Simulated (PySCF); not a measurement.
**BrGeH5OSi: runs on many settings**

Aim: see how BrGeH5OSi (`[SiH3][O][GeH2][Br]`) answers to the choice of functional, basis, grid and SCF options.

Programs: PySCF 2.14.0, with density-fitted response routines of our own. Each step states its level of theory. These are calculated values for one molecule, in the gas phase or a continuum, unless marked as measured. Atoms are numbered from 0 throughout.

## (1) Starting geometry

9 atoms, charge 0, multiplicity 1; geometry from: GFN2-xTB.

Bonds of the start (Å): Si0–O1 1.64, O1–Ge2 1.71, Ge2–Br3 2.26, Si0–H4 1.46, Si0–H5 1.46, Si0–H6 1.46, Ge2–H7 1.51, Ge2–H8 1.50.

## (2) Spin-spin couplings: wB97X-D/cc-pVTZ

The job: settings as JSON, then the geometry in Å.

```
{"job": {"kind": "j", "xc": "wB97X-D", "basis": "cc-pVTZ"}, "charge": 0, "multiplicity": 1}
Si    -1.630892    -0.133023    -0.201533
O     -0.159352     0.127783     0.468329
Ge     1.545422     0.273183     0.351668
Br     2.267098    -1.259152    -1.141916
H     -2.061964     1.151788    -0.750916
H     -2.408929    -0.585738     0.945445
H     -1.494491    -1.145302    -1.247650
H      1.886089     1.647731    -0.167682
H      2.070580    -0.071277     1.719075
```

Method: wB97X-D/cc-pVTZ indirect spin-spin coupling, non-relativistic, gas phase.

The run is started by

```bash
$ OMP_NUM_THREADS=1 python probes_run.py task.json out
```

The driver reads the jobs from task.json and runs them one after another.

The program printed:

```text
coarse grid: 38704 points
cycle   1  E = -5019.0477543390  dE = -1.321e+00  |g| = 9.424e-01  |ddm| = 5.254e+00
cycle   2  E = -5018.9527295124  dE =  9.502e-02  |g| = 1.215e+00  |ddm| = 2.081e+00
cycle   3  E = -5019.1952259311  dE = -2.425e-01  |g| = 1.055e-01  |ddm| = 1.158e+00
cycle   4  E = -5019.1971337608  dE = -1.908e-03  |g| = 4.299e-02  |ddm| = 1.549e-01
cycle   5  E = -5019.1974129981  dE = -2.792e-04  |g| = 6.610e-03  |ddm| = 5.446e-02
cycle   6  E = -5019.1974228666  dE = -9.869e-06  |g| = 1.145e-03  |ddm| = 1.546e-02
final grid: 76112 points
cycle   7  E = -5019.1970457442  dE = -1.789e-06  |g| = 7.218e-04  |ddm| = 6.857e-03
cycle   8  E = -5019.1970458315  dE = -8.727e-08  |g| = 6.173e-04  |ddm| = 1.911e-03
cycle   9  E = -5019.1970458865  dE = -5.500e-08  |g| = 1.519e-04  |ddm| = 7.645e-04
cycle  10  E = -5019.1970458927  dE = -6.247e-09  |g| = 7.037e-05  |ddm| = 3.172e-04
cycle  11  E = -5019.1970458940  dE = -1.256e-09  |g| = 9.823e-06  |ddm| = 1.511e-04
cycle  12  E = -5019.1970458940  dE = -5.457e-11  |g| = 4.370e-06  |ddm| = 3.165e-05
converged SCF energy = -5019.1970458940

Indirect spin-spin couplings (Hz)
  i      j    bonds     total        FC       PSO       DSO        SD
  0 Si   1 O    1     -3.925     0.465    -4.831     0.095     0.346
  0 Si   4 H    1   -149.355  -150.170     1.242    -0.307    -0.120
  0 Si   5 H    1   -158.869  -159.604     1.184    -0.300    -0.148
  0 Si   6 H    1   -149.521  -150.366     1.286    -0.335    -0.106
  0 Si   7 H    3      0.096     0.034    -0.166     0.252    -0.024
  0 Si   8 H    3     -4.001    -4.105    -0.257     0.409    -0.048
  1 O    4 H    2     -5.753    -5.756    -0.013    -0.022     0.038
  1 O    5 H    2    -10.997   -10.922    -0.041    -0.071     0.037
  1 O    6 H    2     -3.110    -3.122    -0.026    -0.010     0.049
  1 O    7 H    2     -7.356    -7.797     0.042     0.333     0.066
  1 O    8 H    2    -14.419   -14.750     0.029     0.252     0.050
  4 H    5 H    2     10.298    11.597     0.926    -2.306     0.081
  4 H    6 H    2     10.583    11.606     0.835    -1.945     0.087
  4 H    7 H    4      0.253    -0.041     0.027     0.264     0.003
  4 H    8 H    4     -0.832     0.359     0.780    -1.972     0.001
  5 H    6 H    2      9.623    10.797     0.884    -2.141     0.083
  5 H    7 H    4     -0.269     0.689     0.772    -1.731     0.000
  5 H    8 H    4     -0.487    -0.231     0.406    -0.663     0.001
  6 H    7 H    4     -0.840    -0.036     0.521    -1.320    -0.004
  6 H    8 H    4     -1.252    -0.068     0.688    -1.871    -0.001
  7 H    8 H    2     33.287    37.578     1.075    -5.435     0.068
```

Run time: 84 s. Hardware: 1 thread of Arm Neoverse V1, shared host; peak memory 0.99 GiB.

This basis has no tight s functions, so the Fermi-contact terms are rough.

Couplings of 1 Hz or more, nine at most for each number of bonds, with means over like pairs (isotopes 1H, 17O, 29Si):

```tsv
pair	bonds	J (Hz)	Fermi contact (Hz)
Si0–H4	1	-152.6	-153.4
Si0–O1	1	-3.9	0.5
H7–H8	2	33.3	37.6
O1–H7	2	-10.9	-11.3
H4–H5	2	10.2	11.3
O1–H4	2	-6.6	-6.6
Si0–H7	3	-2.0	-2.0
```

The response was solved for the nuclei of H, O, Si alone, so couplings that need other nuclei can be missing.

Quadrupole couplings from the field gradients of the same density:

```tsv
atom	isotope	eQq/h (MHz)	η
Br3	79Br	317.5	0.08
Ge2	73Ge	71.9	0.81
O1	17O	-7.108	0.21
```

## (3) Ultraviolet spectrum: revPBE/pcseg-1

Settings changed since step 2:

```diff
@@ -1,2 +1,2 @@
-{"job": {"kind": "j", "xc": "wB97X-D", "basis": "cc-pVTZ"}, "charge": 0, "multiplicity": 1}
+{"job": {"kind": "uv", "xc": "revPBE", "basis": "pcseg-1", "nstates": 12, "ntriplets": 5, "tda": false, "scf": {"level_shift": 0.9, "max_cycle": 51}}, "charge": 0, "multiplicity": 1}
 Si    -1.630892    -0.133023    -0.201533
```

With the program's defaults for keys left out, this is: TDDFT revPBE/pcseg-1, vertical, gas phase, core orbitals frozen in the response.

The program printed:

```text
final grid: 76112 points
cycle   1  E = -5017.7311897756  dE = -1.285e+00  |g| = 8.554e-01  |ddm| = 3.017e+00
cycle   2  E = -5017.8947545547  dE = -1.636e-01  |g| = 4.159e-01  |ddm| = 9.119e-01
cycle   3  E = -5017.9266085827  dE = -3.185e-02  |g| = 1.574e-01  |ddm| = 2.933e-01
cycle   4  E = -5017.9320087451  dE = -5.400e-03  |g| = 7.613e-02  |ddm| = 1.361e-01
cycle   5  E = -5017.9335057051  dE = -1.497e-03  |g| = 3.403e-02  |ddm| = 7.104e-02
cycle   6  E = -5017.9339203531  dE = -4.146e-04  |g| = 1.798e-02  |ddm| = 4.486e-02
cycle   7  E = -5017.9340674967  dE = -1.471e-04  |g| = 1.112e-02  |ddm| = 2.930e-02
cycle   8  E = -5017.9341301591  dE = -6.266e-05  |g| = 7.226e-03  |ddm| = 1.971e-02
cycle   9  E = -5017.9341594330  dE = -2.927e-05  |g| = 4.802e-03  |ddm| = 1.361e-02
cycle  10  E = -5017.9341733835  dE = -1.395e-05  |g| = 3.407e-03  |ddm| = 9.453e-03
cycle  11  E = -5017.9341805743  dE = -7.191e-06  |g| = 2.459e-03  |ddm| = 6.704e-03
cycle  12  E = -5017.9341842264  dE = -3.652e-06  |g| = 1.866e-03  |ddm| = 4.799e-03
cycle  13  E = -5017.9341862427  dE = -2.016e-06  |g| = 1.403e-03  |ddm| = 3.459e-03
cycle  14  E = -5017.9341873555  dE = -1.113e-06  |g| = 1.053e-03  |ddm| = 2.524e-03
cycle  15  E = -5017.9341879663  dE = -6.108e-07  |g| = 7.914e-04  |ddm| = 1.855e-03
cycle  16  E = -5017.9341883040  dE = -3.378e-07  |g| = 6.057e-04  |ddm| = 1.361e-03
cycle  17  E = -5017.9341884937  dE = -1.897e-07  |g| = 4.656e-04  |ddm| = 1.007e-03
cycle  18  E = -5017.9341886019  dE = -1.082e-07  |g| = 3.573e-04  |ddm| = 7.484e-04
cycle  19  E = -5017.9341886639  dE = -6.207e-08  |g| = 2.731e-04  |ddm| = 5.586e-04
cycle  20  E = -5017.9341886995  dE = -3.555e-08  |g| = 2.099e-04  |ddm| = 4.185e-04
cycle  21  E = -5017.9341887201  dE = -2.056e-08  |g| = 1.619e-04  |ddm| = 3.147e-04
cycle  22  E = -5017.9341887320  dE = -1.196e-08  |g| = 1.247e-04  |ddm| = 2.369e-04
cycle  23  E = -5017.9341887390  dE = -6.986e-09  |g| = 9.626e-05  |ddm| = 1.792e-04
cycle  24  E = -5017.9341887431  dE = -4.117e-09  |g| = 7.393e-05  |ddm| = 1.359e-04
cycle  25  E = -5017.9341887456  dE = -2.453e-09  |g| = 5.715e-05  |ddm| = 1.035e-04
cycle  26  E = -5017.9341887470  dE = -1.386e-09  |g| = 4.420e-05  |ddm| = 7.877e-05
cycle  27  E = -5017.9341887478  dE = -8.731e-10  |g| = 3.417e-05  |ddm| = 6.023e-05
cycle  28  E = -5017.9341887484  dE = -5.239e-10  |g| = 2.645e-05  |ddm| = 4.613e-05
level shift removed, Fock matrix diagonalised once more
converged SCF energy = -5017.9341887484

Static polarisability (au): isotropic 67.615, principal 58.576 65.780 78.488

Singlet excitations
state   eV       nm        f      main configurations
  1   6.1743    200.8   0.00003   H->L+1 0.80, H->L 0.18
  2   6.3329    195.8   0.01960   H->L 0.66, H->L+1 0.15, H-2->L+1 0.09
  3   6.4068    193.5   0.00393   H-1->L+1 0.93
  4   6.5040    190.6   0.00079   H-2->L+1 0.71, H-2->L 0.20
  5   6.5650    188.9   0.01886   H-2->L 0.37, H-1->L 0.31, H-2->L+1 0.17
  6   6.5785    188.5   0.03365   H-1->L 0.59, H-2->L 0.34
  7   6.7712    183.1   0.00867   H-3->L+1 0.62, H-3->L 0.38
  8   6.9345    178.8   0.04813   H-3->L 0.55, H-3->L+1 0.33
  9   7.4737    165.9   0.00157   H->L+3 0.82, H->L+2 0.15
 10   7.5209    164.9   0.01085   H->L+2 0.76, H->L+3 0.13
 11   7.6250    162.6   0.01322   H-1->L+2 0.80, H-1->L+3 0.16
 12   7.7227    160.5   0.00677   H-2->L+2 0.77, H-1->L+3 0.15

Triplet excitations (Tamm-Dancoff, eV): 5.8870 6.0232 6.1021 6.1929 6.2925
```

Run time: 28 s. Hardware: 1 thread of Arm Neoverse V1, shared host; peak memory 0.39 GiB.

Despite a large level shift, the SCF converged in 28 cycles.

The orbitals next to the gap, with their largest atomic shares:

```tsv
orbital	eV	atoms
HOMO−3	-7.49	Br3 34 %, O1 27 %, H6 13 %
HOMO−2	-7.24	Br3 38 %, O1 33 %, H4 10 %
HOMO−1	-7.13	Br3 64 %, O1 24 %, H6 4 %
HOMO	-6.94	Br3 50 %, O1 17 %, Ge2 10 %
LUMO	-0.81	Ge2 35 %, Br3 25 %, Si0 20 %
LUMO+1	-0.81	Si0 44 %, Ge2 34 %, Br3 10 %
LUMO+2	0.45	Ge2 61 %, H7 14 %, H8 14 %
```

With each of the 12 states as a Gaussian band of 0.4 eV half-width at 1/e, the curve within the window shown has maxima at 186 nm (ε 4,100) L/(mol cm). Beyond the last state computed it falls off for lack of states. The curve at chosen wavelengths:

```json
{"nm": "155", "ε (L/mol/cm)": "457"}
{"nm": "158", "ε (L/mol/cm)": "845"}
{"nm": "160", "ε (L/mol/cm)": "1097"}
{"nm": "163", "ε (L/mol/cm)": "1360"}
{"nm": "166", "ε (L/mol/cm)": "1482"}
{"nm": "168", "ε (L/mol/cm)": "1559"}
{"nm": "171", "ε (L/mol/cm)": "1812"}
{"nm": "174", "ε (L/mol/cm)": "2299"}
{"nm": "176", "ε (L/mol/cm)": "2717"}
{"nm": "179", "ε (L/mol/cm)": "3354"}
{"nm": "182", "ε (L/mol/cm)": "3852"}
{"nm": "184", "ε (L/mol/cm)": "4051"}
{"nm": "187", "ε (L/mol/cm)": "4110"}
{"nm": "190", "ε (L/mol/cm)": "3886"}
{"nm": "193", "ε (L/mol/cm)": "3426"}
{"nm": "195", "ε (L/mol/cm)": "3029"}
{"nm": "198", "ε (L/mol/cm)": "2375"}
{"nm": "201", "ε (L/mol/cm)": "1737"}
{"nm": "203", "ε (L/mol/cm)": "1359"}
{"nm": "206", "ε (L/mol/cm)": "890"}
{"nm": "209", "ε (L/mol/cm)": "547"}
{"nm": "211", "ε (L/mol/cm)": "383"}
{"nm": "214", "ε (L/mol/cm)": "214"}
{"nm": "217", "ε (L/mol/cm)": "113"}
{"nm": "219", "ε (L/mol/cm)": "72"}
{"nm": "222", "ε (L/mol/cm)": "35"}
```

Further results of this job:

```tsv
property	computed
dipole moment (D)	1.08
polarisability (Å³)	10.02
HOMO–LUMO gap (eV)	6.13
−ε(HOMO) (eV)	6.94
```

(Part 1 of 2 ends here.)
